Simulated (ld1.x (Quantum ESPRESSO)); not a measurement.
# Pseudopotential generation for chlorine: TM, PBE

Aim: build the potential from the settings below, then test how well it stands in for the atom: other configurations, scattering, ghost states and the plane-wave cutoff that it needs.

Program: ld1.x (Quantum ESPRESSO) 7.5. Reference atom: PBE, scalar-relativistic, spherical and spin-unpolarised. All values are calculated.

### 1 Starting point

The settings as typed:

| Item | Value |
| --- | --- |
| element | chlorine (Cl, Z = 17) |
| type | norm-conserving Troullier–Martins (Kleinman–Bylander form) |
| frozen core | [Ne] |
| valence charge | 7 |
| reference configuration | 3s2 3p3 (charge +2) |
| partial waves | 3s (bound): rc 0.90 bohr; 3d channel at 0.45 Ry: rc 1.10 bohr; 3p (bound): rc 1.20 bohr |
| local potential | the p channel |
| core correction | a·sin(br)/r model core inside 0.65 bohr |

The nodes and maxima of the atom's own shells, from an earlier all-electron run, set the scale for the radii.

All-electron outer shells of the reference configuration (PBE, scalar-relativistic, ld1.x):

| shell | level (eV) | outermost node (bohr) | outermost maximum (bohr) |
| --- | --- | --- | --- |
| 3s | -44.92 | 0.55 | 1.24 |
| 3p | -31.68 | 0.53 | 1.36 |
| 3d | -13.97 | – | 1.66 |
| 4f | -3.81 | – | 6.23 |

### 2 The generation run

Input file Cl.in:

```
 &input
   title='Cl', zed=17., rel=1, dft='PBE', iswitch=3,
   config='[Ne] 3s2 3p3 3d-2',
   nld=3, rlderiv=1.30, eminld=-5.0, emaxld=5.0, deld=0.02
 /
 &inputp
   pseudotype=2, tm=.true., lloc=1,
   nlcc=.true., rcore=0.65,
   file_pseudopw='Cl.UPF', file_wfcaegen='ae.wfc', file_wfcncgen='nc.wfc', file_beta='beta', file_chi='chi'
 /
3
3S  1  0   2.00   0.00  0.90  0.90  0.0
3D  3  2  -2.00   0.45  1.10  1.10  0.0
3P  2  1   3.00   0.00  1.20  1.20  0.0
 &test
   configts(1)='3s2 3p3'
 /
```

The run is started by

```console
$ ld1.x < Cl.in > Cl.out
```

Output in Cl.out (without the banner and most projector matrices):

```text
     Program LD1 v.7.5
     --------------------------- All-electron run ----------------------------

     Cl
     scalar relativistic calculation

     atomic number is 17.00
     dft =PBE   lsd =0 sic =0 latt =0  beta=0.20 tr2=1.0E-14
     Exchange-correlation= PBE
                           (   1   4   3   4   0   0   0)
     mesh =1157 r(mesh) = 101.16842 a.u. xmin = -7.00 dx = 0.01250
     1 Ry =  13.60569312 eV, c = 137.03599908

     n l     nl                  e(Ry)          e(Ha)          e(eV)
     1 0     1S 1( 2.00)      -204.3258      -102.1629     -2779.9937
     2 0     2S 1( 2.00)       -20.6227       -10.3113      -280.5858
     2 1     2P 1( 6.00)       -16.1407        -8.0704      -219.6059
     3 0     3S 1( 2.00)        -3.3013        -1.6507       -44.9166
     3 1     3P 1( 3.00)        -2.3288        -1.1644       -31.6847

     final scf error:  3.4E-15 reached in  24 iterations

     Etot =    -919.978069 Ry,    -459.989035 Ha,  -12516.939290 eV

     Ekin =     924.237570 Ry,     462.118785 Ha,   12574.892746 eV
     Encl =   -2165.242175 Ry,   -1082.621087 Ha,  -29459.620568 eV
     Eh   =     375.594477 Ry,     187.797238 Ha,    5110.223191 eV
     Exc  =     -54.567941 Ry,     -27.283970 Ha,    -742.434659 eV

     normalization and overlap integrals

     s(1S/1S) =  1.000000  <r> =   0.0910  <r2> =    0.0111  r(max) =   0.0596
     s(2S/2S) =  1.000000  <r> =   0.4437  <r2> =    0.2339  r(max) =   0.3603
     s(2P/2P) =  1.000000  <r> =   0.4062  <r2> =    0.2056  r(max) =   0.3025
     s(3S/3S) =  1.000000  <r> =   1.4420  <r2> =    2.3889  r(max) =   1.2421
     s(3P/3P) =  1.000000  <r> =   1.6022  <r2> =    2.9969  r(max) =   1.3557

     ------------------------ End of All-electron run ------------------------

     --------------------- Generating NC pseudopotential ---------------------

      Generating local pot.: lloc=1, matching radius rcloc =   1.2000

      Computing core charge for nlcc:

       r > 0.66 : true rho core
       r < 0.66 : rho core = a sin(br)/r    a=  17.07  b=   3.98

      Integrated core pseudo-charge :   3.90

      Wfc   3S  rcut= 0.897  Using Troullier-Martins method

      Wfc   3D  rcut= 1.096  Using Troullier-Martins method

     ------------------- End of pseudopotential generation -------------------

     [... the all-electron block is printed once more ...]


     Computing logarithmic derivative in   1.29765
     Computing logarithmic derivative in   1.29765
     Computing the partial wave expansion
     R is outside the sphere for l=    0 j= 0.00
       no projector for channel:   1
     R is outside the sphere for l=    2 j= 0.00

     ---------------------- Testing the pseudopotential ----------------------

     Cl
     scalar relativistic calculation

     atomic number is 17.00   valence charge is  7.00
     dft =PBE   lsd =0 sic =0 latt =0  beta=0.20 tr2=1.0E-14
     mesh =1157 r(mesh) = 101.16842 xmin = -7.00 dx = 0.01250

     n l     nl             e AE (Ry)        e PS (Ry)    De AE-PS (Ry)
     1 0     3S   1( 2.00)       -3.30131       -3.30127       -0.00004
     2 1     3P   1( 3.00)       -2.32879       -2.32878       -0.00000

     eps = 9.7E-15  iter = 10

     Etot =    -919.978069 Ry,    -459.989035 Ha,  -12516.939290 eV
     Etotps =   -35.291517 Ry,     -17.645759 Ha,    -480.165553 eV

     Ekin =       9.641998 Ry,       4.820999 Ha,     131.186060 eV
     Encl =     -47.094370 Ry,     -23.547185 Ha,    -640.751543 eV
     Ehrt =      14.587580 Ry,       7.293790 Ha,     198.474143 eV
     Ecxc =     -12.834712 Ry,      -6.417356 Ha,    -174.625146 eV
     (Ecc =      -8.161428 Ry,      -4.080714 Ha,    -111.041881 eV)
     Epseu=       0.407986 Ry,       0.203993 Ha,       5.550934 eV

     ---------------------- End of pseudopotential test ----------------------
```

Run time: 1.6 s. Hardware: 1 thread of Intel Xeon 6975P-C, shared host. (Generation and the later configuration tests together.)

Partial waves on a coarse radial grid (AE all-electron, PS pseudo):

```csv
r (bohr),3p AE,3p PS
0.060,-0.1109,0.0046
0.120,-0.2720,0.0184
0.180,-0.3780,0.0409
0.240,-0.4118,0.0714
0.300,-0.3838,0.1090
0.360,-0.3110,0.1526
0.420,-0.2097,0.2009
0.480,-0.0928,0.2528
0.540,0.0297,0.3073
0.600,0.1510,0.3634
0.660,0.2663,0.4205
0.720,0.3726,0.4778
0.780,0.4684,0.5349
0.840,0.5527,0.5910
0.900,0.6257,0.6450
0.960,0.6873,0.6954
1.020,0.7381,0.7406
1.080,0.7784,0.7789
1.140,0.8090,0.8090
1.200,0.8305,0.8305
1.260,0.8441,0.8441
1.320,0.8504,0.8504
1.380,0.8503,0.8503
1.440,0.8447,0.8447
1.500,0.8344,0.8344
1.560,0.8200,0.8200
```

### 3 Configuration tests

Input file Cl.test.in:

```
 &input
   title='Cl', zed=17., rel=1, dft='PBE', iswitch=2,
   config='[Ne] 3s2 3p3 3d-2'
 /
 &test
   file_pseudo='Cl.UPF', nconf=8,
   configts(1)='3s2 3p3',
   configts(2)='3s2 3p5',
   configts(3)='3s2 3p4',
   configts(4)='3s2 3p2',
   configts(5)='3s2 3p5.3',
   configts(6)='3s2 3p4.5',
   configts(7)='3s1 3p6',
   configts(8)='3s1 3p5'
 /
```

The run is started by

```console
$ ld1.x < Cl.test.in > Cl.test.out
```

Cl.test.out, the pseudopotential blocks:

```text
     ---------------------- Testing the pseudopotential ----------------------

     Cl
     scalar relativistic calculation

     atomic number is 17.00   valence charge is  7.00
     dft =PBE   lsd =0 sic =0 latt =0  beta=0.20 tr2=1.0E-14
     mesh =1157 r(mesh) = 101.16842 xmin = -7.00 dx = 0.01250

     n l     nl             e AE (Ry)        e PS (Ry)    De AE-PS (Ry)
     1 0     3S   1( 2.00)       -3.30131       -3.30127       -0.00004
     2 1     3P   1( 3.00)       -2.32879       -2.32878       -0.00000

     eps = 1.6E-15  iter = 11

     Etot =    -919.978069 Ry,    -459.989035 Ha,  -12516.939290 eV
     Etotps =   -35.291517 Ry,     -17.645759 Ha,    -480.165554 eV

     Ekin =       9.641998 Ry,       4.820999 Ha,     131.186060 eV
     Encl =     -47.094370 Ry,     -23.547185 Ha,    -640.751545 eV
     Ehrt =      14.587581 Ry,       7.293790 Ha,     198.474144 eV
     Ecxc =     -12.834712 Ry,      -6.417356 Ha,    -174.625146 eV
     (Ecc =      -8.161428 Ry,      -4.080714 Ha,    -111.041881 eV)
     Epseu=       0.407986 Ry,       0.203993 Ha,       5.550934 eV

     ---------------------- End of pseudopotential test ----------------------

     ---------------------- Testing the pseudopotential ----------------------

     Cl
     scalar relativistic calculation

     atomic number is 17.00   valence charge is  7.00
     dft =PBE   lsd =0 sic =0 latt =0  beta=0.20 tr2=1.0E-14
     mesh =1157 r(mesh) = 101.16842 xmin = -7.00 dx = 0.01250

     n l     nl             e AE (Ry)        e PS (Ry)    De AE-PS (Ry)
     1 0     3S   1( 2.00)       -1.52083       -1.52255        0.00171
     2 1     3P   1( 5.00)       -0.63174       -0.63296        0.00122

     eps = 6.7E-15  iter = 16

     Etot =    -922.868208 Ry,    -461.434104 Ha,  -12556.261626 eV
     Etotps =   -38.184039 Ry,     -19.092019 Ha,    -519.520312 eV
     dEtot_ae =      -2.890138 Ry
     dEtot_ps =      -2.892521 Ry,   Delta E=       0.002383 Ry

     Ekin =      11.400796 Ry,       5.700398 Ha,     155.115732 eV
     Encl =     -60.895370 Ry,     -30.447685 Ha,    -828.523711 eV
     Ehrt =      25.314894 Ry,      12.657447 Ha,     344.426682 eV
     Ecxc =     -14.351060 Ry,      -7.175530 Ha,    -195.256120 eV
     (Ecc =      -8.161428 Ry,      -4.080714 Ha,    -111.041881 eV)
     Epseu=       0.346701 Ry,       0.173350 Ha,       4.717105 eV

     ---------------------- End of pseudopotential test ----------------------

     ---------------------- Testing the pseudopotential ----------------------

     Cl
     scalar relativistic calculation

     atomic number is 17.00   valence charge is  7.00
     dft =PBE   lsd =0 sic =0 latt =0  beta=0.20 tr2=1.0E-14
     mesh =1157 r(mesh) = 101.16842 xmin = -7.00 dx = 0.01250

     n l     nl             e AE (Ry)        e PS (Ry)    De AE-PS (Ry)
     1 0     3S   1( 2.00)       -2.35887       -2.36037        0.00150
     2 1     3P   1( 4.00)       -1.42777       -1.42908        0.00131

     eps = 5.7E-15  iter =  9

     Etot =    -921.848393 Ry,    -460.924196 Ha,  -12542.386340 eV
     Etotps =   -37.162782 Ry,     -18.581391 Ha,    -505.625413 eV
     dEtot_ae =      -1.870324 Ry
     dEtot_ps =      -1.871265 Ry,   Delta E=       0.000941 Ry

     Ekin =      10.728219 Ry,       5.364109 Ha,     145.964855 eV
     Encl =     -54.470542 Ry,     -27.235271 Ha,    -741.109484 eV
     Ehrt =      19.851985 Ry,       9.925993 Ha,     270.100022 eV
     Ecxc =     -13.645325 Ry,      -6.822663 Ha,    -185.654107 eV
     (Ecc =      -8.161428 Ry,      -4.080714 Ha,    -111.041881 eV)
     Epseu=       0.372881 Ry,       0.186440 Ha,       5.073301 eV

     ---------------------- End of pseudopotential test ----------------------

     ---------------------- Testing the pseudopotential ----------------------

     Cl
     scalar relativistic calculation

     atomic number is 17.00   valence charge is  7.00
     dft =PBE   lsd =0 sic =0 latt =0  beta=0.20 tr2=1.0E-14
     mesh =1157 r(mesh) = 101.16842 xmin = -7.00 dx = 0.01250

     n l     nl             e AE (Ry)        e PS (Ry)    De AE-PS (Ry)
     1 0     3S   1( 2.00)       -4.32741       -4.32417       -0.00324
     2 1     3P   1( 2.00)       -3.31582       -3.31246       -0.00335

     eps = 3.9E-15  iter =  9

     Etot =    -917.162526 Ry,    -458.581263 Ha,  -12478.631870 eV
     Etotps =   -32.477262 Ry,     -16.238631 Ha,    -441.875655 eV
     dEtot_ae =       2.815543 Ry
     dEtot_ps =       2.814256 Ry,   Delta E=       0.001288 Ry

     Ekin =       8.138738 Ry,       4.069369 Ha,     110.733166 eV
     Encl =     -38.945976 Ry,     -19.472988 Ha,    -529.886992 eV
     Ehrt =       9.833906 Ry,       4.916953 Ha,     133.797110 eV
     Ecxc =     -11.955771 Ry,      -5.977885 Ha,    -162.666550 eV
     (Ecc =      -8.161428 Ry,      -4.080714 Ha,    -111.041881 eV)
     Epseu=       0.451841 Ry,       0.225921 Ha,       6.147612 eV

     ---------------------- End of pseudopotential test ----------------------

     ---------------------- Testing the pseudopotential ----------------------

     Cl
     scalar relativistic calculation

     atomic number is 17.00   valence charge is  7.00
     dft =PBE   lsd =0 sic =0 latt =0  beta=0.20 tr2=1.0E-14
     mesh =1157 r(mesh) = 101.16842 xmin = -7.00 dx = 0.01250

     n l     nl             e AE (Ry)        e PS (Ry)    De AE-PS (Ry)
     1 0     3S   1( 2.00)       -1.29508       -1.29667        0.00159
     2 1     3P   1( 5.30)       -0.41816       -0.41918        0.00102

     eps = 5.6E-15  iter = 18

     Etot =    -923.025344 Ry,    -461.512672 Ha,  -12558.399577 eV
     Etotps =   -38.341527 Ry,     -19.170763 Ha,    -521.663044 eV
     dEtot_ae =      -3.047275 Ry
     dEtot_ps =      -3.050009 Ry,   Delta E=       0.002734 Ry

     Ekin =      11.522281 Ry,       5.761141 Ha,     156.768622 eV
     Encl =     -62.593716 Ry,     -31.296858 Ha,    -851.630885 eV
     Ehrt =      26.923677 Ry,      13.461838 Ha,     366.315283 eV
     Ecxc =     -14.534558 Ry,      -7.267279 Ha,    -197.752731 eV
     (Ecc =      -8.161428 Ry,      -4.080714 Ha,    -111.041881 eV)
     Epseu=       0.340789 Ry,       0.170394 Ha,       4.636667 eV

     ---------------------- End of pseudopotential test ----------------------

     ---------------------- Testing the pseudopotential ----------------------

     Cl
     scalar relativistic calculation

     atomic number is 17.00   valence charge is  7.00
     dft =PBE   lsd =0 sic =0 latt =0  beta=0.20 tr2=1.0E-14
     mesh =1157 r(mesh) = 101.16842 xmin = -7.00 dx = 0.01250

     n l     nl             e AE (Ry)        e PS (Ry)    De AE-PS (Ry)
     1 0     3S   1( 2.00)       -1.92498       -1.92672        0.00174
     2 1     3P   1( 4.50)       -1.01498       -1.01638        0.00140

     eps = 3.6E-15  iter = 11

     Etot =    -922.457888 Ry,    -461.228944 Ha,  -12550.678939 eV
     Etotps =   -37.773017 Ry,     -18.886509 Ha,    -513.928079 eV
     dEtot_ae =      -2.479818 Ry
     dEtot_ps =      -2.481500 Ry,   Delta E=       0.001681 Ry

     Ekin =      11.116035 Ry,       5.558017 Ha,     151.241359 eV
     Encl =     -57.817227 Ry,     -28.908614 Ha,    -786.643449 eV
     Ehrt =      22.583702 Ry,      11.291851 Ha,     307.266922 eV
     Ecxc =     -14.014141 Ry,      -7.007071 Ha,    -190.672107 eV
     (Ecc =      -8.161428 Ry,      -4.080714 Ha,    -111.041881 eV)
     Epseu=       0.358614 Ry,       0.179307 Ha,       4.879196 eV

     ---------------------- End of pseudopotential test ----------------------

     ---------------------- Testing the pseudopotential ----------------------

     Cl
     scalar relativistic calculation

     atomic number is 17.00   valence charge is  7.00
     dft =PBE   lsd =0 sic =0 latt =0  beta=0.20 tr2=1.0E-14
     mesh =1157 r(mesh) = 101.16842 xmin = -7.00 dx = 0.01250

     n l     nl             e AE (Ry)        e PS (Ry)    De AE-PS (Ry)
     1 0     3S   1( 1.00)       -1.56901       -1.57114        0.00213
     2 1     3P   1( 6.00)       -0.67170       -0.67269        0.00099

     eps = 2.7E-15  iter = 18

     Etot =    -921.974958 Ry,    -460.987479 Ha,  -12544.108352 eV
     Etotps =   -37.289963 Ry,     -18.644981 Ha,    -507.355789 eV
     dEtot_ae =      -1.996889 Ry
     dEtot_ps =      -1.998445 Ry,   Delta E=       0.001556 Ry

     Ekin =      12.099800 Ry,       6.049900 Ha,     164.626172 eV
     Encl =     -60.324841 Ry,     -30.162420 Ha,    -820.761269 eV
     Ehrt =      25.005595 Ry,      12.502798 Ha,     340.218458 eV
     Ecxc =     -14.248409 Ry,      -7.124205 Ha,    -193.859485 eV
     (Ecc =      -8.161428 Ry,      -4.080714 Ha,    -111.041881 eV)
     Epseu=       0.177891 Ry,       0.088946 Ha,       2.420336 eV

     ---------------------- End of pseudopotential test ----------------------

     ---------------------- Testing the pseudopotential ----------------------

     Cl
     scalar relativistic calculation

     atomic number is 17.00   valence charge is  7.00
     dft =PBE   lsd =0 sic =0 latt =0  beta=0.20 tr2=1.0E-14
     mesh =1157 r(mesh) = 101.16842 xmin = -7.00 dx = 0.01250

     n l     nl             e AE (Ry)        e PS (Ry)    De AE-PS (Ry)
     1 0     3S   1( 1.00)       -2.40591       -2.40801        0.00210
     2 1     3P   1( 5.00)       -1.46886       -1.46997        0.00111

     eps = 6.6E-15  iter = 12

     Etot =    -920.914288 Ry,    -460.457144 Ha,  -12529.677195 eV
     Etotps =   -36.228089 Ry,     -18.114045 Ha,    -492.908267 eV
     dEtot_ae =      -0.936219 Ry
     dEtot_ps =      -0.936572 Ry,   Delta E=       0.000353 Ry

     Ekin =      11.465417 Ry,       5.732709 Ha,     155.994948 eV
     Encl =     -53.922218 Ry,     -26.961109 Ha,    -733.649147 eV
     Ehrt =      19.578853 Ry,       9.789427 Ha,     266.383866 eV
     Ecxc =     -13.540939 Ry,      -6.770469 Ha,    -184.233859 eV
     (Ecc =      -8.161428 Ry,      -4.080714 Ha,    -111.041881 eV)
     Epseu=       0.190797 Ry,       0.095398 Ha,       2.595924 eV

     ---------------------- End of pseudopotential test ----------------------
```

Energies count from the reference configuration 3s2 3p3; the error is all-electron less pseudo.

```tsv
valence configuration	charge	ΔE all-electron (eV)	error AE − PS (meV)
3s2 3p5	0	-39.322	+32
3s2 3p4	+1	-25.447	+13
3s2 3p2	+3	38.307	+18
3s2 3p5.3	-0.3	-41.460	+37
3s2 3p4.5	+0.5	-33.740	+23
3s1 3p6	0	-27.169	+21
3s1 3p5	+1	-12.738	+4.8
```

### 4 Does it scatter like the atom?

Taken from the files of the generation run. The phase is arctan(r·u′/u) with u = r·R, unwrapped, with energies in Ry. A pole is an energy at which the radial function vanishes at the test radius. The pseudo phase is shifted by a multiple of π to meet the all-electron one at the reference energy. Levels narrower than the energy grid can be missing from the poles. The last column is the largest difference on the grid between −1 and +1 Ry.

```tsv
channel	radius (bohr)	reference (Ry)	poles AE	poles PS	window around the reference with phases within 0.05 rad (Ry)	largest difference near zero (rad)
s	1.30	-3.30	none	3.25	below 2.2	0.034
p	1.30	-2.33	none	none	the whole range	0.016
d	1.30	0.45	none	none	the whole range	0.004
```

Phases (rad) along the scan:

```csv
E (Ry),s AE,s PS,d AE,d PS
-5.00,0.678,0.670,1.151,1.154
-4.48,0.497,0.492,1.118,1.122
-3.96,0.253,0.251,1.078,1.082
-3.44,-0.050,-0.050,1.027,1.032
-2.92,-0.370,-0.371,0.962,0.967
-2.40,-0.650,-0.655,0.873,0.879
-1.88,-0.866,-0.875,0.750,0.756
-1.36,-1.024,-1.038,0.572,0.578
-0.84,-1.140,-1.159,0.314,0.318
-0.32,-1.227,-1.250,-0.036,-0.034
0.20,-1.294,-1.321,-0.422,-0.421
0.72,-1.347,-1.379,-0.749,-0.749
1.24,-1.390,-1.427,-0.984,-0.982
1.76,-1.426,-1.469,-1.145,-1.142
2.28,-1.456,-1.507,-1.259,-1.254
2.80,-1.482,-1.542,-1.342,-1.336
3.32,-1.505,-1.576,-1.405,-1.398
3.84,-1.525,-1.610,-1.456,-1.447
4.36,-1.544,-1.647,-1.498,-1.487
4.88,-1.561,-1.690,-1.533,-1.520
```

### 5 Plane-wave convergence, by spherical Bessel functions

A separate test, outside the generator: the pseudo-atom's Hamiltonian at the reference potential is diagonalised in spherical Bessel functions j_l(qr) that vanish at 20 bohr, with q² up to the cutoff.

All-electron valence levels (Ry): 3s -3.3013, 3p -2.3288. The lowest levels of each channel (Ry) by cutoff; the last column sums, over occupied levels, occupation times the distance from the level at 400 Ry. A positive value at high cutoff is not a bound level.

```csv
cutoff (Ry),s #1,d #1,p #1,f #1,Σ f·Δε (mRy)
8,-2.4550,-0.7994,-2.2304,-0.2795,1986.9
15,-2.7454,-0.8724,-2.3251,-0.2799,1122.1
25,-2.8115,-0.9216,-2.3264,-0.2799,986.2
40,-2.9015,-0.9677,-2.3271,-0.2799,803.8
55,-3.0984,-0.9967,-2.3275,-0.2799,408.8
90,-3.2877,-1.0220,-2.3287,-0.2799,26.7
110,-3.2966,-1.0244,-2.3287,-0.2799,8.9
120,-3.2969,-1.0248,-2.3287,-0.2799,8.3
180,-3.2991,-1.0250,-2.3288,-0.2799,3.5
260,-3.3000,-1.0250,-2.3288,-0.2799,1.8
300,-3.3005,-1.0250,-2.3288,-0.2799,0.7
400,-3.3009,-1.0250,-2.3288,-0.2799,0.0
```

The sum stays within 10 mRy from 110 Ry and within 1 mRy from 300 Ry. The sum leaves out empty levels, which can need more. Ghost test: no level below the all-electron spectrum of its channel (s, d, p, f tested).

### 6 What came out

```
                                                quantity                   value
               cutoffs for 10 and 1 mRy, occupied levels       110 Ry and 300 Ry
                                            bound ghosts              none found
                            largest test error (AE − PS)  +37 meV, for 3s2 3p5.3
largest phase difference near zero energy, channels read               0.034 rad
```

In words: By total energies transferability is fair: the largest error is 37 meV on 41.5 eV, for 3s2 3p5.3. The potential is hard: the looser tolerance needs 110 Ry. The tighter tolerance needs 300 Ry, and converged work needs a cutoff nearer that. The slowest occupied level is 3s: taken alone it needs 260 Ry to come within 1 mRy, against 70 Ry for 3p. No bound ghost shows below the valence levels. Near zero energy the largest phase difference among the channels read is 0.03 rad, in the s channel.
